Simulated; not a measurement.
# IrRu4: further runs on a relaxed guess, part 2 of 2

The task, for IrRu4: see whether it has a gap, which orbitals make up the states near it and how charge is shared, tighten the relaxation and compute its phonons.

DFT PBE, scalar-relativistic, plane waves, PAW. Earlier steps stand in the parts before.

## Step 4: A stricter relaxation, on the response runs' mesh and smearing

Contents of input.yaml:

```yaml
crystal:
  lattice:
    - [-3.0207504922, 3.0207504922, 1.9105146202]
    - [3.0207504922, -3.0207504922, 1.9105146202]
    - [3.0207504922, 3.0207504922, -1.9105146202]
  atoms:
    - { symbol: Ru, position: [0.0984508317, 0.6979501872, 0.796401019] }
    - { symbol: Ru, position: [0.6979501872, 0.9015491683, 0.5994993555] }
    - { symbol: Ru, position: [0.3020498128, 0.0984508317, 0.4005006445] }
    - { symbol: Ru, position: [0.9015491683, 0.3020498128, 0.203598981] }
    - { symbol: Ir, position: [0.5, 0.5, 0.0] }
basis:
  ecutwfc: 420
kpoints:
  mp_grid: { grid: [12, 12, 12] }
hamiltonian:
  xc: pbe
scf:
  occupations: { method: fermi_dirac, width: 0.15 }
output:
  forces: true
  stress: true
  eigenvalues: true
relax:
  adjacent_minimum: "off"
  f_tol: 0.001
  max_steps: 60
  cell: { stress_tol: 0.01 }
```

Started as:

```console
$ dft run input.yaml --threads 1 --pin off --max-ram 2560MiB --backend cpu --events-out ev --progress --plain --runs-dir out
```

Standard output:

```text
Warning: RAYON_NUM_THREADS=1 ignored (pool sized by the plan → 1); use --threads N
band count auto-derived: 51 (N_el = 81.0; filled up to band 41; 49 by the electrons, moments and atoms)
[... 9 set-up lines as earlier in the session ...]
Crystal: 5 atoms, lattice volume = 69.733 Å³
Basis set: ecut = 420 eV, 1359 PW (Γ), exchange–correlation on 64×64×64 points (8 copies of the dense FFT grid, shifted against one another)
Bands: 51, of which v1, the nominal top of the filled ones, is band 41 counted from 1 (40 counted from 0)
[... 2 set-up lines as earlier in the session ...]
k-points: 242 of 1728
[... 8 set-up lines as earlier in the session ...]
SCF iter   1: F=—  HF=-35450.049067 eV  |F-HF|=—  |Δ(HF+E_count)|=         —  Δρ=6.80e-3  dr2=2.62e-2  ethr=1.77e-3  ⟨swp⟩=5.3  Hψ=38983  notcnv=0  defer=12
preconditioner: auto → Kerker (q_TF=auto, 2.797 Å⁻¹)  [metal: Δε(μ)=0.001 eV  Ē_g=6.454 eV  σ=0.150 eV  W_gap=0.00  n_scr=16 (ndim 8)  ℏωp=28.5 eV  f_vac=0.000  D(μ)=5.17/eV (n_scr^D=62)]
SCF iter   2: F=—  HF=-35450.052661 eV  |F-HF|=—  |Δ(HF+E_count)|=   3.59e-3  Δρ=3.79e-3  dr2=8.61e-3  ethr=3.23e-5  ⟨swp⟩=2.3  Hψ=22252  notcnv=0  defer=12
SCF iter   3: F=—  HF=-35450.052868 eV  |F-HF|=—  |Δ(HF+E_count)|=   2.07e-4  Δρ=3.65e-4  dr2=1.03e-4  ethr=1.06e-5  ⟨swp⟩=1.2  Hψ=12403  notcnv=0  defer=12
SCF iter   4: F=—  HF=-35450.052826 eV  |F-HF|=—  |Δ(HF+E_count)|=   4.19e-5  Δρ=1.36e-4  dr2=2.31e-5  ethr=1.27e-7  ⟨swp⟩=2.0  Hψ=21760  notcnv=0  defer=12
SCF iter   5: F=—  HF=-35450.052821 eV  |F-HF|=—  |Δ(HF+E_count)|=   5.88e-6  Δρ=3.96e-5  dr2=6.37e-7  ethr=2.85e-8  ⟨swp⟩=2.4  Hψ=17337  notcnv=0  defer=12
SCF iter   6: F=-35450.052821 eV  HF=-35450.052821 eV  |F-HF|=4.15e-9  |Δ(HF+E_count)|=   3.23e-8  Δρ=7.93e-6  dr2=2.47e-8  ethr=1.23e-10  ⟨swp⟩=5.5  Hψ=49405  notcnv=0
SCF 1 converged in 6 iterations: F = -35450.052821 eV  dr2 = 2.47e-8
relax step   1: F+E_penalty+E_count = -35450.05282054 eV  Δ(F+E_penalty+E_count) = +0.000e0 eV  max|allowed force component| = 3.357e-2 eV/Å  Δτ_max = 0.0000 Å  P = +0.640 GPa  Ω = 69.733 Å³  (6 SCF iters, dr2 threshold 1.00e-7 eV, accepted)
Crystal: 5 atoms, lattice volume = 70.057 Å³
Initial density: handed on by an earlier stage of this run
Initial wavefunctions: those handed on with the density
iter 1 solved again at ethr=2.15e-7 eV; its pass at ethr=3.10e-3 eV (dr2=1.74e-4 eV) is discarded
SCF iter   1: F=—  HF=-35450.052717 eV  |F-HF|=—  |Δ(HF+E_count)|=         —  Δρ=5.00e-4  dr2=1.74e-4  ethr=2.15e-7  ⟨swp⟩=2.1  Hψ=48019  notcnv=0
preconditioner: auto → Kerker (q_TF=auto, 2.795 Å⁻¹)  [metal: Δε(μ)=0.001 eV  Ē_g=6.418 eV  σ=0.150 eV  W_gap=0.00  n_scr=16 (ndim 8)  ℏωp=28.4 eV  f_vac=0.000  D(μ)=5.20/eV (n_scr^D=62)]
SCF iter   2: F=—  HF=-35450.052699 eV  |F-HF|=—  |Δ(HF+E_count)|=   1.78e-5  Δρ=2.81e-4  dr2=5.03e-5  ethr=2.15e-7  ⟨swp⟩=1.0  Hψ=12342  notcnv=0
SCF iter   3: F=—  HF=-35450.052694 eV  |F-HF|=—  |Δ(HF+E_count)|=   5.60e-6  Δρ=4.11e-5  dr2=1.10e-6  ethr=6.21e-8  ⟨swp⟩=2.2  Hψ=17290  notcnv=0
iter 4 did not close the SCF: its close was put off for the readings that it lacked (scf_convergence_deferred on its scf_iter line)
SCF iter   4: F=-35450.052694 eV  HF=-35450.052694 eV  |F-HF|=1.93e-8  |Δ(HF+E_count)|=   1.56e-7  Δρ=7.16e-6  dr2=3.89e-8  ethr=1.35e-9  ⟨swp⟩=2.0  Hψ=16843  notcnv=0
iter 5 did not close the SCF: its close was put off for the readings that it lacked (scf_convergence_deferred on its scf_iter line)
SCF iter   5: F=-35450.052694 eV  HF=-35450.052694 eV  |F-HF|=7.28e-10  |Δ(HF+E_count)|=   3.62e-9  Δρ=1.53e-6  dr2=1.64e-9  ethr=4.80e-11  ⟨swp⟩=2.0  Hψ=18114  notcnv=0
SCF iter   6: F=-35450.052694 eV  HF=-35450.052694 eV  |F-HF|=6.55e-11  |Δ(HF+E_count)|=  2.76e-10  Δρ=4.02e-7  dr2=1.17e-10  ethr=2.02e-12  ⟨swp⟩=1.2  Hψ=35385  notcnv=0
SCF 2 converged in 6 iterations: F = -35450.052694 eV  dr2 = 1.17e-10
relax step   2: F+E_penalty+E_count = -35450.05269373 eV  Δ(F+E_penalty+E_count) = +1.268e-4 eV  max|allowed force component| = 1.248e-2 eV/Å  Δτ_max = 0.0020 Å  P = -0.811 GPa  Ω = 70.057 Å³  energy of the carried Pulay correction = -1.454e-4 eV  (6 SCF iters, dr2 threshold 5.00e-7 eV, accepted)
Crystal: 5 atoms, lattice volume = 69.888 Å³
iter 1 solved again at ethr=5.21e-8 eV; its pass at ethr=3.10e-3 eV (dr2=4.22e-5 eV) is discarded
SCF iter   1: F=—  HF=-35450.053232 eV  |F-HF|=—  |Δ(HF+E_count)|=         —  Δρ=2.13e-4  dr2=4.08e-5  ethr=5.21e-8  ⟨swp⟩=2.1  Hψ=47016  notcnv=0
preconditioner: auto → Kerker (q_TF=auto, 2.796 Å⁻¹)  [metal: Δε(μ)=0.001 eV  Ē_g=6.440 eV  σ=0.150 eV  W_gap=0.00  n_scr=16 (ndim 8)  ℏωp=28.4 eV  f_vac=0.000  D(μ)=5.18/eV (n_scr^D=62)]
SCF iter   2: F=—  HF=-35450.053228 eV  |F-HF|=—  |Δ(HF+E_count)|=   4.79e-6  Δρ=1.19e-4  dr2=1.17e-5  ethr=5.03e-8  ⟨swp⟩=1.0  Hψ=12342  notcnv=0
iter 3 did not close the SCF: its close was put off for the readings that it lacked (scf_convergence_deferred on its scf_iter line)
SCF iter   3: F=-35450.053226 eV  HF=-35450.053226 eV  |F-HF|=7.59e-8  |Δ(HF+E_count)|=   1.30e-6  Δρ=1.73e-5  dr2=1.80e-7  ethr=1.44e-8  ⟨swp⟩=2.0  Hψ=17213  notcnv=0
iter 4 did not close the SCF: its close was put off for the readings that it lacked (scf_convergence_deferred on its scf_iter line)
SCF iter   4: F=-35450.053226 eV  HF=-35450.053226 eV  |F-HF|=6.48e-10  |Δ(HF+E_count)|=   1.33e-8  Δρ=2.72e-6  dr2=4.08e-9  ethr=2.22e-10  ⟨swp⟩=2.0  Hψ=20930  notcnv=0
iter 5 did not close the SCF: its close was put off for the readings that it lacked (scf_convergence_deferred on its scf_iter line)
SCF iter   5: F=-35450.053226 eV  HF=-35450.053226 eV  |F-HF|=1.96e-10  |Δ(HF+E_count)|=  3.13e-10  Δρ=6.80e-7  dr2=3.74e-10  ethr=5.03e-12  ⟨swp⟩=2.2  Hψ=22555  notcnv=0
SCF iter   6: F=-35450.053226 eV  HF=-35450.053226 eV  |F-HF|=0.00e0  |Δ(HF+E_count)|=  2.18e-11  Δρ=1.28e-7  dr2=9.22e-12  ethr=1.00e-12  ⟨swp⟩=1.0  Hψ=25654  notcnv=0
SCF 3 converged in 6 iterations: F = -35450.053226 eV  dr2 = 9.22e-12
relax step   3: F+E_penalty+E_count = -35450.05322621 eV  Δ(F+E_penalty+E_count) = -5.325e-4 eV  max|allowed force component| = 1.400e-2 eV/Å  Δτ_max = 0.0001 Å  P = -0.061 GPa  Ω = 69.888 Å³  energy of the carried Pulay correction = -6.948e-5 eV  (6 SCF iters, dr2 threshold 5.00e-7 eV, accepted)
[... 11 lines left out ...]
relax step   4: F+E_penalty+E_count = -35450.05326433 eV  Δ(F+E_penalty+E_count) = -3.812e-5 eV  max|allowed force component| = 6.477e-3 eV/Å  Δτ_max = 0.0018 Å  P = +0.010 GPa  Ω = 69.871 Å³  energy of the carried Pulay correction = -6.210e-5 eV  (6 SCF iters, dr2 threshold 1.22e-8 eV, accepted)
[... 11 lines left out ...]
relax step   5: F+E_penalty+E_count = -35450.05327231 eV  Δ(F+E_penalty+E_count) = -7.983e-6 eV  max|allowed force component| = 2.243e-3 eV/Å  Δτ_max = 0.0007 Å  P = +0.002 GPa  Ω = 69.873 Å³  energy of the carried Pulay correction = -6.287e-5 eV  (6 SCF iters, dr2 threshold 2.62e-9 eV, accepted)
[... 15 lines left out ...]
relax step   6: F+E_penalty+E_count = -35450.05327296 eV  Δ(F+E_penalty+E_count) = -6.511e-7 eV  max|allowed force component| = 4.297e-5 eV/Å  Δτ_max = 0.0002 Å  P = -0.000 GPa  Ω = 69.874 Å³  energy of the carried Pulay correction = -6.308e-5 eV  (8 SCF iters, dr2 threshold 3.15e-10 eV, accepted)
Initial wavefunctions: pseudopotential atomic-orbital guess (no wavefunctions were taken with the density)
iter 1 solved again at ethr=4.58e-8 eV; its pass at ethr=3.10e-3 eV (dr2=3.71e-5 eV) is discarded
SCF iter   1: F=—  HF=-35450.053328 eV  |F-HF|=—  |Δ(HF+E_count)|=         —  Δρ=5.29e-6  dr2=3.58e-9  ethr=4.58e-8  ⟨swp⟩=3.0  Hψ=73028  notcnv=0
eigensolver tolerance schedule: the retry pair's looser diagonalisation over-reported the residual by 10351.62 of it (diagonalisation noise at 0.18 of the residual, at the tolerance the schedule requests for it); recorded, not acted on — ethr = c·dr2/N_el stays at c = 1.0e-1
SCF iter   2: F=—  HF=-35450.053329 eV  |F-HF|=—  |Δ(HF+E_count)|=   9.37e-7  Δρ=2.98e-6  dr2=9.56e-10  ethr=4.42e-12  ⟨swp⟩=3.0  Hψ=31613  notcnv=0
SCF iter   3: F=—  HF=-35450.053329 eV  |F-HF|=—  |Δ(HF+E_count)|=  1.46e-10  Δρ=3.68e-7  dr2=1.80e-11  ethr=1.18e-12  ⟨swp⟩=3.0  Hψ=22234  notcnv=0
SCF iter   4: F=—  HF=-35450.053329 eV  |F-HF|=—  |Δ(HF+E_count)|=  7.28e-12  Δρ=7.40e-8  dr2=2.28e-12  ethr=1.00e-12  ⟨swp⟩=1.0  Hψ=12342  notcnv=0
iter 5 did not close the SCF: its close was put off for the readings that it lacked (scf_convergence_deferred on its scf_iter line)
SCF iter   5: F=-35450.053329 eV  HF=-35450.053329 eV  |F-HF|=0.00e0  |Δ(HF+E_count)|=    0.00e0  Δρ=1.29e-8  dr2=7.38e-14  ethr=1.00e-12  ⟨swp⟩=1.0  Hψ=12342  notcnv=0
iter 6 did not close the SCF: its close was put off for the readings that it lacked (scf_convergence_deferred on its scf_iter line)
SCF iter   6: F=-35450.053329 eV  HF=-35450.053329 eV  |F-HF|=1.46e-11  |Δ(HF+E_count)|=  7.28e-12  Δρ=1.78e-9  dr2=6.65e-16  ethr=1.00e-12  ⟨swp⟩=1.0  Hψ=12342  notcnv=0
iter 7 did not close the SCF: its close was put off for the readings that it lacked (scf_convergence_deferred on its scf_iter line)
SCF iter   7: F=-35450.053329 eV  HF=-35450.053329 eV  |F-HF|=0.00e0  |Δ(HF+E_count)|=  7.28e-12  Δρ=5.69e-10  dr2=2.20e-16  ethr=1.00e-12  ⟨swp⟩=1.0  Hψ=12342  notcnv=0
iter 8 did not close the SCF: its close was put off for the readings that it lacked (scf_convergence_deferred on its scf_iter line)
SCF iter   8: F=-35450.053329 eV  HF=-35450.053329 eV  |F-HF|=1.46e-11  |Δ(HF+E_count)|=  7.28e-12  Δρ=2.35e-10  dr2=1.65e-17  ethr=1.00e-12  ⟨swp⟩=1.0  Hψ=12342  notcnv=0
SCF iter   9: F=-35450.053329 eV  HF=-35450.053329 eV  |F-HF|=0.00e0  |Δ(HF+E_count)|=  1.46e-11  Δρ=5.19e-11  dr2=7.35e-19  ethr=1.00e-12  ⟨swp⟩=2.0  Hψ=26645  notcnv=0
SCF 7 converged in 9 iterations: F = -35450.053329 eV  dr2 = 7.35e-19
relax step   7: F+E_penalty+E_count = -35450.05332924 eV  Δ(F+E_penalty+E_count) = -5.628e-5 eV  max|allowed force component| = 4.332e-5 eV/Å  Δτ_max = 0.0000 Å  P = -0.001 GPa  Ω = 69.874 Å³  stress off target by 1.94e-3 GPa  SCF on the basis re-selected at this cell (its energy is not comparable with the rows above)  (9 SCF iters)
basis re-selected at this cell: Δ(F+E_penalty+E_count) = -5.628e-5 eV, ΔP = -0.001 GPa vs the last step (what re-selecting the basis moved, of the pressure what is left beyond the Pulay correction that the steps carried, after the strain that the cell walked since its last selection, with what the two solves' SCF thresholds leave and, on support functions, any second-order correction that the steps lacked; it is no measure of the basis error at this ecutwfc). This SCF's stress stands 1.94e-3 GPa from its target on what of the cell is left free (relax.cell.stress_tol is 1.00e-2 GPa) and its largest allowed force component is 4.33e-5 eV/Å (relax.f_tol is 1.00e-3 eV/Å): within both
SCF converged after 9 iterations
Free energy (F): -35450.053329 eV
Harris-Foulkes:  -35450.053329 eV  (|F-HF|=0.00e0)
Internal energy: -35449.667168 eV  (E = F + TS)
E sigma→0 (E₀):  -35449.860249 eV
Entropy (-TS):   -0.386161 eV (-77.232 meV/atom)
Fermi energy:    23.311927 eV
--- Per-component energies (eV) ---
  E_band       = -337.654876
  E_kinetic    = 2676.457069
  E_local      = -6202.401019  (includes V_loc(G=0)·N_el)
  E_nonlocal   = 1445.349314
  E_hartree    = 2058.536078
  E_xc         = -1029.315968
  E_vxc        = -1255.883974  (∫ρ·V_xc dr)
  E_paw        = -23066.168522  (= ΣΔE_a)
  E_vpaw       = -1118.247761  (= ΣTr[D̂ρ^β])
  E_aug_tail   = -0.000662  (compensation charges beyond the density's cutoff)
  E_ewald      = -11332.123459
  E_smearing   = -0.386161  (= −TS)
  E_closure    = 0.000000  (closes the sum)
  Σ components = -35450.053329   (vs F -35450.053329, Δ=0.00e0)
--- Forces (eV/Å), atoms counted from 1 ---
  atom   1  Ru     0.00000484    -0.00004332     0.00000000
  atom   2  Ru     0.00004332     0.00000484    -0.00000000
  atom   3  Ru    -0.00004332    -0.00000484     0.00000000
  atom   4  Ru    -0.00000484     0.00004332     0.00000000
  atom   5  Ir     0.00000000     0.00000000     0.00000000
  max |Σ_I F_I| component: 1.73e-18 eV/Å
--- Stress (GPa, compression-positive) ---
       -0.001943       0.000000       0.000000
       -0.000000      -0.001943       0.000000
        0.000000       0.000000       0.000411
  P = ⅓ Tr σ = -0.0012 GPa (-0.012 kbar)
--- Band table (eV; the first three rows and the last of 242) ---
  k-point 0: bands = ["-69.1634", "-49.6937", "-49.5319", "-49.5319", "-49.5295", "-26.0411", "-26.0411", "-26.0304", "-19.9094", "-19.8904", "-19.6921", "-19.6893", "-19.6893", "-19.6619", "-19.6619", "-19.4659", "-19.4475", "-19.2514", "-19.2304", "-19.2304", "14.7908", "18.2359", "18.3236", "18.6081", "18.6081", "18.7771", "18.7771", "19.0700", "19.1475", "19.7164", "20.1164", "20.3099", "20.3099", "20.6076", "20.6076", "20.6598", "22.7571", "22.8708", "23.0630", "23.0630", "23.0689", "23.1051", "24.5827", "24.5827", "24.6005", "24.6816", "29.1876", "29.7349", "29.7349", "30.0910", "34.7294"]
  k-point 1: bands = ["-69.1634", "-49.6916", "-49.5388", "-49.5315", "-49.5250", "-26.0412", "-26.0406", "-26.0304", "-19.9129", "-19.8832", "-19.7258", "-19.6942", "-19.6820", "-19.6616", "-19.6253", "-19.4655", "-19.4433", "-19.2542", "-19.2418", "-19.2304", "14.8674", "18.0075", "18.2569", "18.4461", "18.6371", "18.7528", "18.7663", "19.1992", "19.4615", "19.4699", "19.9455", "20.2681", "20.5575", "20.6449", "20.6465", "20.9736", "22.6054", "22.7709", "22.9740", "23.0250", "23.1292", "23.3919", "24.1428", "24.3918", "24.8247", "25.0067", "28.3771", "29.4540", "29.7921", "31.0746", "34.5662"]
  k-point 2: bands = ["-69.1634", "-49.6856", "-49.5492", "-49.5306", "-49.5217", "-26.0416", "-26.0394", "-26.0307", "-19.9257", "-19.8567", "-19.7661", "-19.7060", "-19.6637", "-19.6609", "-19.5764", "-19.4646", "-19.4328", "-19.2748", "-19.2625", "-19.2307", "15.0916", "17.6280", "18.0495", "18.2164", "18.6465", "18.6831", "18.7369", "19.3220", "19.4088", "19.8701", "19.9416", "20.1738", "20.4173", "20.7561", "20.7746", "21.8327", "22.4421", "22.6652", "22.8283", "23.0194", "23.1072", "23.6458", "23.7998", "24.1943", "25.0108", "25.2746", "27.2724", "29.0673", "29.8555", "32.3491", "33.8419"]
  k-point 241: bands = ["-69.1634", "-49.5929", "-49.5823", "-49.5823", "-49.5312", "-26.0364", "-26.0364", "-26.0328", "-19.9437", "-19.8214", "-19.8203", "-19.6541", "-19.6541", "-19.4458", "-19.4458", "-19.4421", "-19.4421", "-19.4219", "-19.3705", "-19.3648", "16.7746", "17.2670", "17.4030", "18.0119", "18.2773", "18.2773", "18.3192", "18.3192", "18.6459", "18.7318", "20.6983", "20.7736", "21.0159", "21.0159", "23.0313", "23.0313", "23.1849", "23.1919", "23.1922", "23.2890", "23.3464", "23.3464", "24.8170", "25.0868", "25.2949", "25.2949", "25.3502", "25.3682", "25.3682", "26.5288", "36.0989"]
--- Relaxed structure (6 steps of the walk, 6 accepted, 1 SCFs on fresh bases) ---
  F+E_penalty+E_count = -35450.05332924 eV   max|allowed force component| = 4.332e-5 eV/Å   (the final SCF, on the basis selected at the relaxed cell)
  cell:  # Å, volume = 69.8737 Å³
    - [-3.0226189993969, 3.0226189993969, 1.911994983993396]
    - [3.0226189993969, -3.0226189993969, 1.911994983993396]
    - [3.0226189993969, 3.0226189993969, -1.911994983993396]
  atoms:
    - { symbol: Ru, position: [0.09868457269115238, 0.6984200201626468, 0.7971045928537992] }
    - { symbol: Ru, position: [0.6984200201626466, 0.9013154273088475, 0.5997354474714942] }
    - { symbol: Ru, position: [0.30157997983735335, 0.09868457269115238, 0.40026455252850573] }
    - { symbol: Ru, position: [0.9013154273088475, 0.30157997983735324, 0.20289540714620097] }
    - { symbol: Ir, position: [0.49999999999999994, 0.49999999999999994, 1.2590175663273586e-20] }
```

It took 4.2 min on 1 thread of AMD EPYC 7R32 (Zen 2), shared host; peak memory 0.88 GiB.

The steps of the relaxation:

| step | E - E(step 1) (eV/cell) | largest force component (eV/Å) | pressure (GPa) | volume (Å³) |
| --- | --- | --- | --- | --- |
| 1 | 0.0000 | 0.0336 | 0.64 | 69.73 |
| 2 | 0.0001 | 0.0125 | -0.81 | 70.06 |
| 3 | -0.0004 | 0.0140 | -0.06 | 69.89 |
| 4 | -0.0004 | 0.0065 | 0.01 | 69.87 |
| 5 | -0.0005 | 0.0022 | 0.00 | 69.87 |
| 6 | -0.0005 | 0.0000 | 0.00 | 69.87 |
| 7 | -0.0005 | 0.0000 | 0.00 | 69.87 |

Step 1 is the start. Step 7 repeats the geometry before it on a plane-wave basis chosen anew for that cell, so its energy need not be comparable with the rows above.

Lengths and angles in the start's conventional setting:

|  | before | after | change |
| --- | --- | --- | --- |
| a (Å) | 6.042 | 6.045 | +0.1 % |
| b (Å) | 6.042 | 6.045 | +0.1 % |
| c (Å) | 3.821 | 3.824 | +0.1 % |
| volume (Å³/atom) | 13.95 | 13.97 | +0.2 % |
| shortest distance (Å) | 2.671 | 2.679 | +0.3 % |
| space group (0.01 Å) | I4/m | I4/m | same |

The run keeps the 8 symmetry operations of the start, so it could not have lowered the symmetry.

## Step 5: Phonons at the zone centre

Contents of input.yaml:

```yaml
crystal:
  lattice:
    - [-3.0226189994, 3.0226189994, 1.911994984]
    - [3.0226189994, -3.0226189994, 1.911994984]
    - [3.0226189994, 3.0226189994, -1.911994984]
  atoms:
    - { symbol: Ru, position: [0.0986845727, 0.6984200202, 0.7971045929] }
    - { symbol: Ru, position: [0.6984200202, 0.9013154273, 0.5997354475] }
    - { symbol: Ru, position: [0.3015799798, 0.0986845727, 0.4002645525] }
    - { symbol: Ru, position: [0.9013154273, 0.3015799798, 0.2028954071] }
    - { symbol: Ir, position: [0.5, 0.5, 0.0] }
basis:
  ecutwfc: 420
kpoints:
  mp_grid: { grid: [12, 12, 12] }
hamiltonian:
  xc: pbe
scf:
  occupations: { method: fermi_dirac, width: 0.15 }
output:
  eigenvalues: true
phonons:
  method: dfpt
  eigenvectors: true
```

Started as:

```console
$ dft run input.yaml --threads 1 --pin off --max-ram 2560MiB --backend cpu --events-out ev --progress --plain --runs-dir out
```

Standard output:

```text
Warning: RAYON_NUM_THREADS=1 ignored (pool sized by the plan → 1); use --threads N
band count auto-derived: 51 (N_el = 81.0; filled up to band 41; 49 by the electrons, moments and atoms)
zone centre: on kpoints.mp_grid the ground state, and the responses unless they are solved on pairs of k-points, stand on 476 of the mesh's 1728 k-points, reduced under 2 symmetry operations, with k and −k counted as one. Each operation leaves every solved displacement unchanged or reverses it
[... 9 set-up lines as earlier in the session ...]
Crystal: 5 atoms, lattice volume = 69.874 Å³
Basis set: ecut = 420 eV, 1359 PW (Γ), exchange–correlation on 64×64×64 points (8 copies of the dense FFT grid, shifted against one another)
Bands: 51, of which v1, the nominal top of the filled ones, is band 41 counted from 1 (40 counted from 0)
[... 1 set-up line as earlier in the session ...]
k-points: 476 of 1728 (irreducible under 2 space group operations, time reversal used)
[... 8 set-up lines as earlier in the session ...]
SCF iter   1: F=—  HF=-35450.049700 eV  |F-HF|=—  |Δ(HF+E_count)|=         —  Δρ=6.82e-3  dr2=2.70e-2  ethr=1.77e-3  ⟨swp⟩=5.3  Hψ=76695  notcnv=0  defer=22
preconditioner: auto → Kerker (q_TF=auto, 2.796 Å⁻¹)  [metal: Δε(μ)=0.004 eV  Ē_g=6.437 eV  σ=0.150 eV  W_gap=0.01  n_scr=16 (ndim 8)  ℏωp=28.4 eV  f_vac=0.000  D(μ)=5.19/eV (n_scr^D=62)]
SCF iter   2: F=—  HF=-35450.053192 eV  |F-HF|=—  |Δ(HF+E_count)|=   3.49e-3  Δρ=3.79e-3  dr2=8.87e-3  ethr=3.34e-5  ⟨swp⟩=2.3  Hψ=43301  notcnv=0  defer=22
SCF iter   3: F=—  HF=-35450.053378 eV  |F-HF|=—  |Δ(HF+E_count)|=   1.85e-4  Δρ=3.70e-4  dr2=1.07e-4  ethr=1.09e-5  ⟨swp⟩=1.2  Hψ=24369  notcnv=0  defer=22
SCF iter   4: F=—  HF=-35450.053333 eV  |F-HF|=—  |Δ(HF+E_count)|=   4.45e-5  Δρ=1.37e-4  dr2=2.42e-5  ethr=1.32e-7  ⟨swp⟩=2.0  Hψ=42861  notcnv=0  defer=22
SCF iter   5: F=—  HF=-35450.053329 eV  |F-HF|=—  |Δ(HF+E_count)|=   4.84e-6  Δρ=4.12e-5  dr2=7.09e-7  ethr=2.98e-8  ⟨swp⟩=2.4  Hψ=34180  notcnv=0  defer=22
SCF iter   6: F=—  HF=-35450.053329 eV  |F-HF|=—  |Δ(HF+E_count)|=   6.91e-7  Δρ=8.16e-6  dr2=2.48e-8  ethr=8.75e-10  ⟨swp⟩=2.4  Hψ=42673  notcnv=0  defer=22
SCF iter   7: F=—  HF=-35450.053329 eV  |F-HF|=—  |Δ(HF+E_count)|=   4.10e-9  Δρ=1.93e-6  dr2=1.74e-9  ethr=3.06e-11  ⟨swp⟩=2.3  Hψ=41169  notcnv=0  defer=22
SCF iter   8: F=—  HF=-35450.053329 eV  |F-HF|=—  |Δ(HF+E_count)|=  1.24e-10  Δρ=3.83e-7  dr2=7.99e-11  ethr=2.15e-12  ⟨swp⟩=2.2  Hψ=33788  notcnv=0  defer=22
SCF iter   9: F=-35450.053329 eV  HF=-35450.053329 eV  |F-HF|=7.28e-12  |Δ(HF+E_count)|=  1.46e-11  Δρ=9.46e-8  dr2=4.10e-12  ethr=1.00e-12  ⟨swp⟩=5.5  Hψ=97773  notcnv=0
SCF 1 converged in 9 iterations: F = -35450.053329 eV  dr2 = 4.10e-12
DFPT response loops at Γ: preconditioner auto → Kerker (q_TF=auto, 2.796 Å⁻¹) (partly filled bands, converged f_vac=0.000); β = 1.00, the filter's whole step (`scf.mixing.beta` (0.50) is not read by the response loops under this deck's `scf.mixing.preconditioner`; to damp them name `kerker` or `kerker_dos`, under which they read `scf.mixing.beta`, and type it under 1.00, their step now; both keys bind the ground state too); Broyden in place of MSR1
the response loops of the zone centre start from zero, take more passes and end by a threshold: the memory limit or budget leaves too little room for the subspace of the ground state's own states beside the solves, or none could be made (phonons.method)
```

Run time: 9.3 min. Hardware: 1 thread of AMD EPYC 7R32 (Zen 2), shared host.

Time ran out before the run ended; nothing from it is used below.

## Step 6: Summary of results

The summary covers parts 1 to 2.

| quantity | value |
| --- | --- |
| gap | none (metal) |
| states at the Fermi level | 4.97 per eV per cell |
| Bader charges | Ru +0.10, Ir -0.38 e |

**Reading.** There is no gap at this level. Of the projected weight within 0.25 eV of the Fermi level, the largest part is Ru 4d (82 %). Bader charges reach 0.4 e, so charge transfer in this metal is small. These runs have no spin-orbit coupling; with Ir it would split and shift bands.
